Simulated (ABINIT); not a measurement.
TbO:

```
Tb O
1.0
     2.78384    0.00000    0.00000
     0.00000    2.78384    0.00000
     0.00000    0.00000    2.78384
Tb O
1 1
Direct
  0.00000 0.00000 0.00000
  0.50000 0.50000 0.50000
```

The cell comes from a database or a generator and needn't be the stable form of this composition.

Base run:

| Property | Result |
| --- | --- |
| Program | ABINIT 10.8.3 (patched build) |
| Functional | PBEsol |
| Potentials or basis | JTH PAW PBE v2.0 |
| Cutoff | 680 eV |
| k mesh | 7 × 7 × 7 |
| Occupations | gaussian, width 0.05 eV |
| Spin | collinear spin, ferromagnetic start |
| Starting moments | [6.0, 0.0] μB |
| Hubbard terms | Tb f U = 3 eV |

Its results: band gap on the k mesh none (metal or under the smearing width); pressure 44.0 GPa; net moment 6.07 μB per cell; site moments Tb +5.99; O +0.01 μB.

Q: The run is repeated on the same cell with these changes: functional from PBEsol to LDA; potentials or basis from JTH PAW PBE v2.0 to JTH PAW LDA v2.0. What comes out?

A: Band gap on the k mesh none (metal or under the smearing width); pressure 43.8 GPa; net moment 6.20 μB per cell; site moments Tb +6.11; O -0.01 μB.

Caveats: the magnetic or orbital state may not be the lowest; the pressure on the cell as given is tens of GPa; spin-orbit coupling is left out, which moves the levels of the heavy elements; the PAW data sets were made with another functional, which shifts forces and pressure a little (some runs).

Wall-clock times with 2 atoms in the input: LDA+U single point, 62 s; PBEsol+U single point, 96 s. They ran on one thread of Arm Neoverse V1. Launch command: `abinit run.abi > log 2>&1`. The times give a sense of scale, and aren't a controlled comparison. The hosts were shared with other jobs.
